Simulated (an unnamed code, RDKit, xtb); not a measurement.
# C3H11FOSi2: ranking a sample of isomers

Which of a sample of isomers of C3H11FOSi2 is the most stable in the gas at 298.15 K, and what are its properties? The sample is small against all isomers, and the most stable one of this formula need not be in it.

Plan: many cheap relaxations first (GFN2-xTB), then density-functional screening, relaxation at PBE0-D3(BJ)/def2-SVP, vibrations (at GFN2-xTB) and a final energy. The numbers are computed, not measured.

## 1. Drawing up candidates

Isomers were taken from a list of plausible structures; this is a sample, not all of them. That gives 14 candidates.

```tsv
label	SMILES	spin
c022	CCC[Si@H](F)O[SiH3]	singlet
c441	C[C@@H](F)C[SiH2][SiH2]O	singlet
c450	CCO[Si@H](F)[SiH2]C	singlet
c619	CO[Si@H](F)CC[SiH3]	singlet
c630	CC(C)(F)[SiH2]O[SiH3]	singlet
c686	OCC[Si@H](F)C[SiH3]	singlet
c712	CO[SiH2]C[SiH2]CF	singlet
c732	CC(C)[SiH2]O[SiH2]F	singlet
c820	C[C@@H](O[SiH3])[Si@H](C)F	singlet
c858	CO[SiH2][C@H](C)[SiH2]F	singlet
c879	COC([SiH3])([SiH3])CF	singlet
c947	CCCO[Si@H](F)[SiH3]	singlet
c970	C[Si@H](F)OCC[SiH3]	singlet
c999	C[Si](C)(CF)O[SiH3]	singlet
```

Candidates are built by distance geometry, with a force field where one applies, in up to four conformers (letters a to d).

## 2. Cheap relaxation of all starts

All 54 starts are relaxed the same way. One of them, c732a (taken from a list of plausible isomers, embedded by distance geometry and MMFF94), in full:

The input, start.xyz:

```xyz
18
c732a
C     -1.677561    -0.767009     1.430889
C     -2.007124    -0.040124     0.176262
C     -3.446712    -0.321117    -0.310926
F      0.851937     2.298072     0.741430
O      0.824945     0.101127    -0.745936
Si    -0.700795    -0.324588    -1.188754
Si     1.693672     1.537604    -0.384471
H     -2.424229    -0.532755     2.236698
H     -0.681638    -0.532244     1.892109
H     -1.704496    -1.831010     1.277933
H     -1.932827     1.026987     0.367925
H     -4.134010    -0.090463     0.489243
H     -3.524564    -1.395334    -0.528299
H     -3.716203     0.195741    -1.190601
H     -0.695730    -1.736387    -1.551998
H     -1.081323     0.454183    -2.429805
H      1.781661     2.354386    -1.581836
H      3.023263     1.157115     0.137876
```

Command:

```
$ xtb start.xyz --gfn 2 --opt
```

Log, cut to the lines that bear on the results:

```text
* xtb version 6.7.1
[...]
          :  # basis functions                  51          :
[...]
          :  # electrons                        44          :
[...]
          :  Hamiltonian                  GFN2-xTB          :
[...]
          :  net charge                          0          :
          :  unpaired electrons                  0          :
[...]
   *** convergence criteria satisfied after 13 iterations ***
[...]
   *** GEOMETRY OPTIMIZATION CONVERGED AFTER 31 ITERATIONS ***
[...]
   *** convergence criteria satisfied after 3 iterations ***
[...]
         ::                     SUMMARY                     ::
         :::::::::::::::::::::::::::::::::::::::::::::::::::::
         :: total energy             -24.472082554046 Eh    ::
         :: gradient norm              0.000542595012 Eh/a0 ::
         :: HOMO-LUMO gap              5.226147928280 eV    ::
         ::.................................................::
         :: SCC energy               -24.709494327565 Eh    ::
         :: -> isotropic ES            0.064059803220 Eh    ::
         :: -> anisotropic ES          0.002938756338 Eh    ::
         :: -> anisotropic XC          0.003811850569 Eh    ::
         :: -> dispersion             -0.012795010838 Eh    ::
         :: repulsion energy           0.237411773519 Eh    ::
         :: add. restraining           0.000000000000 Eh    ::
         :: total charge              -0.000000000000 e     ::
         :::::::::::::::::::::::::::::::::::::::::::::::::::::
[...]
        22        2.0000           -0.3849796             -10.4758 (HOMO)
        23                         -0.1929222              -5.2497 (LUMO)
[...]
     #   Z          covCN         q      C6AA      α(0)
     1   6          3.769    -0.105    22.532     6.765
     2   6          3.747    -0.112    22.710     6.797
     3   6          3.772    -0.107    22.576     6.771
     4   9          0.705    -0.278    12.087     4.105
     5   8          1.540    -0.439    21.696     6.284
     6  14          3.567     0.543    97.592    19.007
     7  14          3.370     0.590   107.509    20.575
     8   1          0.925     0.033     2.546     2.495
     9   1          0.925     0.034     2.533     2.489
    10   1          0.925     0.026     2.638     2.540
    11   1          0.924     0.026     2.647     2.544
    12   1          0.925     0.035     2.512     2.478
    13   1          0.925     0.023     2.691     2.565
    14   1          0.925     0.020     2.737     2.587
[...]
     #   Z sym  total        # sym  WBO       # sym  WBO       # sym  WBO
 ---------------------------------------------------------------------------
     1   6      3.997 --     2      1.021    10      0.990     9      0.988
                             8      0.983
     2   6      3.984 --     3      1.025     1      1.021    11      0.971
                             6      0.864
     3   6      3.996 --     2      1.025    14      0.993    13      0.992
                            12      0.984
     4   9      1.180 --     7      1.077
     5   8      2.360 --     7      1.139     6      1.041
     6  14      3.732 --     5      1.041    15      0.883    16      0.881
                             2      0.864
     7  14      4.041 --     5      1.139     4      1.077    17      0.886
                            18      0.885
     8   1      0.999 --     1      0.983
[...]
molecular dipole:
                 x           y           z       tot (Debye)
 q only:        0.213      -0.430      -0.546
   full:        0.041      -0.407      -0.324       1.326
molecular quadrupole (traceless):
[...]
          | TOTAL ENERGY              -24.472082554046 Eh   |
          | GRADIENT NORM               0.000542595012 Eh/α |
          | HOMO-LUMO GAP               5.226147928280 eV   |
           -------------------------------------------------
[...]
```

## 3. What the search left

54 of the 54 relaxations converged; 1 ended on a minimum already found. 53 distinct structures remain, the lowest 22 here:

```tsv
label	start	SMILES after	spin	energy (kcal/mol)
c732a	drawn	CC(C)[SiH2]O[SiH2]F	singlet	0.0
c732c	drawn	CC(C)[SiH2]O[SiH2]F	singlet	0.1
c732b	drawn	CC(C)[SiH2]O[SiH2]F	singlet	0.2
c732d	drawn	CC(C)[SiH2]O[SiH2]F	singlet	0.2
c022c	drawn	CCC[Si@H](F)O[SiH3]	singlet	1.8
c022b	drawn	CCC[Si@H](F)O[SiH3]	singlet	1.9
c022d	drawn	CCC[Si@H](F)O[SiH3]	singlet	1.9
c022a	drawn	CCC[Si@H](F)O[SiH3]	singlet	2.0
c630d	drawn	CC(C)(F)[SiH2]O[SiH3]	singlet	41.3
c630c	drawn	CC(C)(F)[SiH2]O[SiH3]	singlet	41.4
c630b	drawn	CC(C)(F)[SiH2]O[SiH3]	singlet	41.4
c630a	drawn	CC(C)(F)[SiH2]O[SiH3]	singlet	41.5
c820b	drawn	C[C@@H](O[SiH3])[Si@H](C)F	singlet	43.9
c947a	drawn	CCCO[Si@H](F)[SiH3]	singlet	44.1
c947b	drawn	CCCO[Si@H](F)[SiH3]	singlet	44.2
c947c	drawn	CCCO[Si@H](F)[SiH3]	singlet	44.5
c970d	drawn	C[Si@H](F)OCC[SiH3]	singlet	44.6
c820a	drawn	C[C@@H](O[SiH3])[Si@H](C)F	singlet	44.6
c970b	drawn	C[Si@H](F)OCC[SiH3]	singlet	45.1
c820c	drawn	C[C@@H](O[SiH3])[Si@H](C)F	singlet	45.3
c970a	drawn	C[Si@H](F)OCC[SiH3]	singlet	46.3
c970c	drawn	C[Si@H](F)OCC[SiH3]	singlet	47.3
```

## 4. Single points on the low minima

A choice of the minima (the low ones first, few conformers of a pattern, up to a cap) and the lowest that fell apart get a single point at r2SCAN-D4/def2-SVP on the tight-binding geometry, and one at HF/STO-3G for comparison. The lowest singlets are also tried as triplets at the same geometry (label ending in t). The first, c732a:

The input, input.yaml:

```yaml
crystal:
  periodic: [false, false, false]
  atoms:
    - {symbol: C, position_ang: [-1.535630, -0.484876, 1.374190]}
    - {symbol: C, position_ang: [-2.112862, 0.067557, 0.070325]}
    - {symbol: C, position_ang: [-3.452890, -0.598485, -0.237018]}
    - {symbol: F, position_ang: [1.078311, 2.232309, 0.894046]}
    - {symbol: O, position_ang: [0.529478, 0.574589, -1.025865]}
    - {symbol: Si, position_ang: [-0.896000, -0.127824, -1.384004]}
    - {symbol: Si, position_ang: [1.724434, 1.320974, -0.260963]}
    - {symbol: H, position_ang: [-2.233677, -0.332600, 2.197149]}
    - {symbol: H, position_ang: [-0.602704, 0.015997, 1.622745]}
    - {symbol: H, position_ang: [-1.341277, -1.552622, 1.287898]}
    - {symbol: H, position_ang: [-2.302175, 1.136598, 0.225063]}
    - {symbol: H, position_ang: [-4.154247, -0.451198, 0.583346]}
    - {symbol: H, position_ang: [-3.322846, -1.668733, -0.383307]}
    - {symbol: H, position_ang: [-3.892918, -0.185192, -1.141668]}
    - {symbol: H, position_ang: [-0.561500, -1.531289, -1.632415]}
    - {symbol: H, position_ang: [-1.364552, 0.568355, -2.582151]}
    - {symbol: H, position_ang: [2.349937, 2.231869, -1.197965]}
    - {symbol: H, position_ang: [2.539384, 0.338755, 0.428333]}
basis:
  gaussian: {orbitals: def2-SVP}
hamiltonian: {xc: {name: r2SCAN}, dispersion: d4}
scf: {lower_state_search: "off"}
```

Command:

```
$ dft run input.yaml --threads 4 --pin off --max-ram 7830MiB --events-out events.jsonl --progress --plain --runs-dir runs
```

Log, cut to the lines that bear on the results:

```text
Warning: RAYON_NUM_THREADS=4 ignored (pool sized by the plan → 4); use --threads N
Functional definition: r2SCAN
  name "r2SCAN"
[...]
1795 factors; their error is unknown
[...]
mean field -23796.78068737 eV, -874.5155602234 hartree, gradient 6.4e-6 eV, S^2 0.000000; 0 other end points of the search recorded, 0 dependent functions left out
reference -23796.78070047 eV, -874.5155607049 hartree; 37, 37 occupied and 124, 124 virtual orbitals, 1795 factors
Total energy: -23796.89915358 eV, -874.5199137765 hartree
Checks for a lower state left out: stability, starts, cluster_reference, orbital_swaps, neighbouring_geometries, increment
```

Run time: 2.1 s. Hardware: 4 threads of Arm Neoverse V1, shared host; peak memory 0.22 GiB.

Relative energies in kcal/mol, each column from its lowest structure that stays in one piece:

```tsv
label	SMILES	spin	GFN2-xTB	HF/STO-3G	r2SCAN-D4/def2-SVP
c022b	CCC[Si@H](F)O[SiH3]	singlet	1.9	0.0	0.0
c022c	CCC[Si@H](F)O[SiH3]	singlet	1.8	0.1	0.2
c732c	CC(C)[SiH2]O[SiH2]F	singlet	0.1	4.2	1.8
c732a	CC(C)[SiH2]O[SiH2]F	singlet	0.0	4.0	2.2
c022bt	CCC[Si@H](F)O[SiH3]	triplet	–	–	160.7
c732ct	CC(C)[SiH2]O[SiH2]F	triplet	–	–	162.2
```

## 5. Third filter: density-functional geometries

3 candidates are relaxed at PBE0-D3(BJ)/def2-SVP (chosen among the lowest in one piece, one conformer a pattern, with other spins of them). The first, c022b:

The input, input.yaml:

```yaml
basis:
  gaussian:
    orbitals: def2-SVP
crystal:
  periodic: [false, false, false]
  atoms:
    - {symbol: C, position_ang: [-1.908083, -2.772608, -1.534203]}
    - {symbol: C, position_ang: [-0.535693, -2.146310, -1.314777]}
    - {symbol: C, position_ang: [-0.374549, -1.614715, 0.109582]}
    - {symbol: F, position_ang: [1.253878, -0.148173, 1.909278]}
    - {symbol: O, position_ang: [1.512580, 0.461799, -0.593696]}
    - {symbol: Si, position_ang: [1.287637, -0.767183, 0.419744]}
    - {symbol: Si, position_ang: [1.308353, 1.917921, -1.287871]}
    - {symbol: H, position_ang: [-1.999411, -3.153642, -2.548914]}
    - {symbol: H, position_ang: [-2.693853, -2.037624, -1.371964]}
    - {symbol: H, position_ang: [-2.065052, -3.597844, -0.842434]}
    - {symbol: H, position_ang: [-0.391576, -1.328086, -2.023459]}
    - {symbol: H, position_ang: [0.237647, -2.891398, -1.513116]}
    - {symbol: H, position_ang: [-0.506100, -2.440735, 0.811375]}
    - {symbol: H, position_ang: [-1.185682, -0.909447, 0.312808]}
    - {symbol: H, position_ang: [2.487786, -1.576913, 0.346071]}
    - {symbol: H, position_ang: [-0.098046, 2.032119, -1.676508]}
    - {symbol: H, position_ang: [2.199838, 1.871271, -2.443494]}
    - {symbol: H, position_ang: [1.681286, 2.937314, -0.311821]}
relax:
  f_tol: 0.006
hamiltonian:
  xc: {name: PBE0}
  dispersion: d3bj
scf:
  lower_state_search: off
magnetization:
  spin_polarized: false
```

Command:

```
$ dft run input.yaml --threads 4 --pin off --max-ram 7830MiB --events-out events.jsonl --progress --plain --runs-dir runs
```

Log, cut to the lines that bear on the results:

```text
Warning: RAYON_NUM_THREADS=4 ignored (pool sized by the plan → 4); use --threads N
[...]
Functional definition: PBE0
  name "PBE0"
[...]
1716 factors; integrals over basis functions are off by at most 5.7e-4 eV
[...]
mean field -23787.09638532 eV, -874.1596686876 hartree, gradient 1.8e-6 eV, S^2 0.000000; 0 other end points of the search recorded, 0 dependent functions left out
[...]
reference -23787.09642104 eV, -874.1596700000 hartree; 37, 37 occupied and 124, 124 virtual orbitals, 1716 factors
relax step   1: F+E_penalty+E_count = -23787.46478073 eV  Δ(F+E_penalty+E_count) = +0.000e0 eV  max|allowed force component| = 1.034e0 eV/Å  Δτ_max = 0.0000 Å  (16 SCF iters, accepted)
[...]
relax step   7: F+E_penalty+E_count = -23787.65086541 eV  Δ(F+E_penalty+E_count) = -6.215e-4 eV  max|allowed force component| = 5.686e-2 eV/Å  Δτ_max = 0.0122 Å  (13 SCF iters, accepted)
[...]
Atom 9 at    -2.076008    -3.508966    -0.926006 Å, force     0.000300     0.000705    -0.000466 eV/Å
Atom 10 at    -0.252028    -1.281176    -2.027150 Å, force    -0.000366    -0.000553    -0.000206 eV/Å
Atom 11 at     0.300399    -2.856301    -1.479275 Å, force    -0.000808     0.000420     0.000161 eV/Å
Atom 12 at    -0.559656    -2.337129     0.855740 Å, force     0.000038    -0.000231     0.000567 eV/Å
Atom 13 at    -1.100081    -0.756315     0.299724 Å, force    -0.000468     0.000326    -0.000188 eV/Å
Atom 14 at     2.430297    -1.817636     0.498243 Å, force    -0.000337    -0.000259    -0.000407 eV/Å
Atom 15 at    -0.288277     1.809804    -1.337752 Å, force     0.000273    -0.000275     0.002634 eV/Å
Atom 16 at     1.742602     1.775674    -2.678825 Å, force     0.001365     0.000346    -0.000788 eV/Å
Atom 17 at     1.706874     2.960701    -0.549745 Å, force    -0.000194    -0.000407     0.000281 eV/Å
Dipole moment:    -0.240831    -0.140402    -0.288674 e Å
Checks for a lower state left out: stability, starts, cluster_reference, orbital_swaps, neighbouring_geometries, increment
```

Run time: 79 s. Hardware: 4 threads of Arm Neoverse V1, shared host; peak memory 0.44 GiB.

Energy change by step (eV): 0.0000, -0.1658, -0.1806, -0.1817, -0.1825, -0.1855, -0.1861, -0.1869, -0.1878, -0.1881, -0.1884, -0.1886, -0.1887, -0.1889, -0.1892, -0.1896, -0.1898, -0.1900, -0.1901, -0.1902, -0.1904, -0.1905, -0.1905, -0.1906, -0.1906, -0.1906, -0.1906.

After the run. Some bond lengths: C1–C2 1.521 Å, C2–C3 1.529 Å, C3–Si6 1.860 Å, F4–Si6 1.625 Å, O5–Si6 1.646 Å, O5–Si7 1.659 Å, C1–H8 1.101 Å, C1–H9 1.102 Å, C1–H10 1.102 Å, C2–H11 1.104 Å, C2–H12 1.105 Å, C3–H13 1.105 Å, C3–H14 1.105 Å, Si6–H15 1.484 Å, Si7–H16 1.496 Å, Si7–H17 1.490 Å. Some angles: C1–C2–C3 113.3°, C2–C3–Si6 114.2°, C3–Si6–F4 108.1°, C3–Si6–O5 111.0°, F4–Si6–O5 108.3°, Si6–O5–Si7 146.0°, C1–C2–H11 109.5°, C1–C2–H12 109.4°, C3–C2–H11 109.4°, C3–C2–H12 109.6°.

## 6. The relaxed candidates

```tsv
label	spin	r2SCAN-D4/def2-SVP (kcal/mol)	PBE0-D3(BJ)/def2-SVP, relaxed (kcal/mol)	time	note
c022b	singlet	0.0	0.0	79 s	
c732c	singlet	1.8	1.3	88 s	
c022bt	triplet	160.7	91.8	6 min	fell apart (CCC[Si@H](F)O[SiH2].[H])
```

c022b: Some bond lengths: C1–C2 1.521 Å, C2–C3 1.529 Å, C3–Si6 1.860 Å, F4–Si6 1.625 Å, O5–Si6 1.646 Å, O5–Si7 1.659 Å, C1–H8 1.101 Å, C1–H9 1.102 Å, C1–H10 1.102 Å, C2–H11 1.104 Å, C2–H12 1.105 Å, C3–H13 1.105 Å, C3–H14 1.105 Å, Si6–H15 1.484 Å, Si7–H16 1.496 Å, Si7–H17 1.490 Å. Some angles: C1–C2–C3 113.3°, C2–C3–Si6 114.2°, C3–Si6–F4 108.1°, C3–Si6–O5 111.0°, F4–Si6–O5 108.3°, Si6–O5–Si7 146.0°, C1–C2–H11 109.5°, C1–C2–H12 109.4°, C3–C2–H11 109.4°, C3–C2–H12 109.6°.

c732c: Some bond lengths: C1–C2 1.528 Å, C2–C3 1.529 Å, C2–Si6 1.880 Å, O5–Si6 1.672 Å, F4–Si7 1.626 Å, O5–Si7 1.634 Å, C1–H8 1.103 Å, C1–H9 1.103 Å, C1–H10 1.100 Å, C2–H11 1.106 Å, C3–H12 1.102 Å, C3–H13 1.103 Å, C3–H14 1.103 Å, Si6–H15 1.492 Å, Si6–H16 1.498 Å, Si7–H17 1.482 Å. Some angles: C1–C2–C3 112.2°, C1–C2–Si6 111.7°, C3–C2–Si6 110.1°, C2–Si6–O5 110.7°, Si6–O5–Si7 147.7°, F4–Si7–O5 109.1°, C1–C2–H11 108.6°, C3–C2–H11 108.6°, Si6–C2–H11 105.4°, C2–C1–H8 110.9°.

c022bt: Bond lengths: C1–C2 1.521 Å, C2–C3 1.529 Å, C3–Si6 1.855 Å, F4–Si6 1.625 Å, O5–Si6 1.650 Å, O5–Si7 1.663 Å, C1–H8 1.101 Å, C1–H9 1.102 Å, C1–H10 1.102 Å, C2–H11 1.103 Å, C2–H12 1.105 Å, C3–H13 1.105 Å, C3–H14 1.105 Å, Si6–H15 1.488 Å, Si7–H17 1.497 Å, Si7–H18 1.502 Å. Some angles: C1–C2–C3 113.2°, C2–C3–Si6 113.9°, C3–Si6–F4 109.3°, C3–Si6–O5 109.0°, F4–Si6–O5 108.0°, Si6–O5–Si7 147.7°, C1–C2–H11 109.6°, C1–C2–H12 109.4°, C3–C2–H11 109.1°, C3–C2–H12 109.6°.

## 7. Are they minima? Harmonic frequencies

The lowest few in one piece go on as finalists (c022bt drops out). In this search the thermal terms come from GFN2-xTB at its own nearest minimum. The first, c022b:

The input, start.xyz:

```xyz
18
c022b
C     -1.843813    -2.673218    -1.605361
C     -0.472936    -2.087030    -1.305710
C     -0.345195    -1.543019     0.117713
F      1.262475    -0.196679     2.011654
O      1.715101     0.377398    -0.537337
Si     1.325237    -0.827413     0.514911
Si     1.206168     1.766747    -1.288714
H     -1.905403    -3.052990    -2.636684
H     -2.634799    -1.916707    -1.478827
H     -2.076008    -3.508966    -0.926006
H     -0.252028    -1.281176    -2.027150
H      0.300399    -2.856301    -1.479275
H     -0.559656    -2.337129     0.855740
H     -1.100081    -0.756315     0.299724
H      2.430297    -1.817636     0.498243
H     -0.288277     1.809804    -1.337752
H      1.742602     1.775674    -2.678825
H      1.706874     2.960701    -0.549745
```

Command:

```
$ xtb start.xyz --gfn 2 --ohess tight
```

Log, cut to the lines that bear on the results:

```text
* xtb version 6.7.1
[...]
          :  # basis functions                  51          :
[...]
          :  # electrons                        44          :
[...]
          :  Hamiltonian                  GFN2-xTB          :
[...]
          :  net charge                          0          :
          :  unpaired electrons                  0          :
[...]
   *** convergence criteria satisfied after 13 iterations ***
[...]
   *** GEOMETRY OPTIMIZATION CONVERGED AFTER 44 ITERATIONS ***
[...]
   *** convergence criteria satisfied after 3 iterations ***
[...]
         ::                     SUMMARY                     ::
         :::::::::::::::::::::::::::::::::::::::::::::::::::::
         :: total energy             -24.469305186551 Eh    ::
         :: gradient norm              0.000255380484 Eh/a0 ::
         :: HOMO-LUMO gap              5.633654903057 eV    ::
         ::.................................................::
         :: SCC energy               -24.705831062231 Eh    ::
         :: -> isotropic ES            0.063804431642 Eh    ::
         :: -> anisotropic ES          0.002797188086 Eh    ::
         :: -> anisotropic XC          0.004779190715 Eh    ::
         :: -> dispersion             -0.012382686916 Eh    ::
         :: repulsion energy           0.236525875680 Eh    ::
         :: add. restraining           0.000000000000 Eh    ::
         :: total charge              -0.000000000000 e     ::
         :::::::::::::::::::::::::::::::::::::::::::::::::::::
[...]
        22        2.0000           -0.4010742             -10.9138 (HOMO)
        23                         -0.1940412              -5.2801 (LUMO)
[...]
molecular dipole:
                 x           y           z       tot (Debye)
 q only:       -0.043      -0.079      -0.731
   full:       -0.223      -0.279      -0.730       2.066
molecular quadrupole (traceless):
[...]
          | TOTAL ENERGY              -24.469305186553 Eh   |
          | TOTAL ENTHALPY            -24.324015020288 Eh   |
          | TOTAL FREE ENERGY         -24.374527470443 Eh   |
          | GRADIENT NORM               0.000255429638 Eh/α |
[...]
```

## 8. Thermal terms of the finalists

As xtb prints them, at 298.15 K, with its own treatment of low modes:

```tsv
label	SMILES	spin	lowest mode (cm⁻¹)	zero-point (kcal/mol)	G − E (kcal/mol)
c022b	CCC[Si@H](F)O[SiH3]	singlet	33	83.3	59.5
c732c	CC(C)[SiH2]O[SiH2]F	singlet	12i	83.5	60.0
```

c732c keeps an imaginary mode, a small one that points to a nearly free motion; the harmonic terms are rough for it.

(Continued in part 2 of 2.)
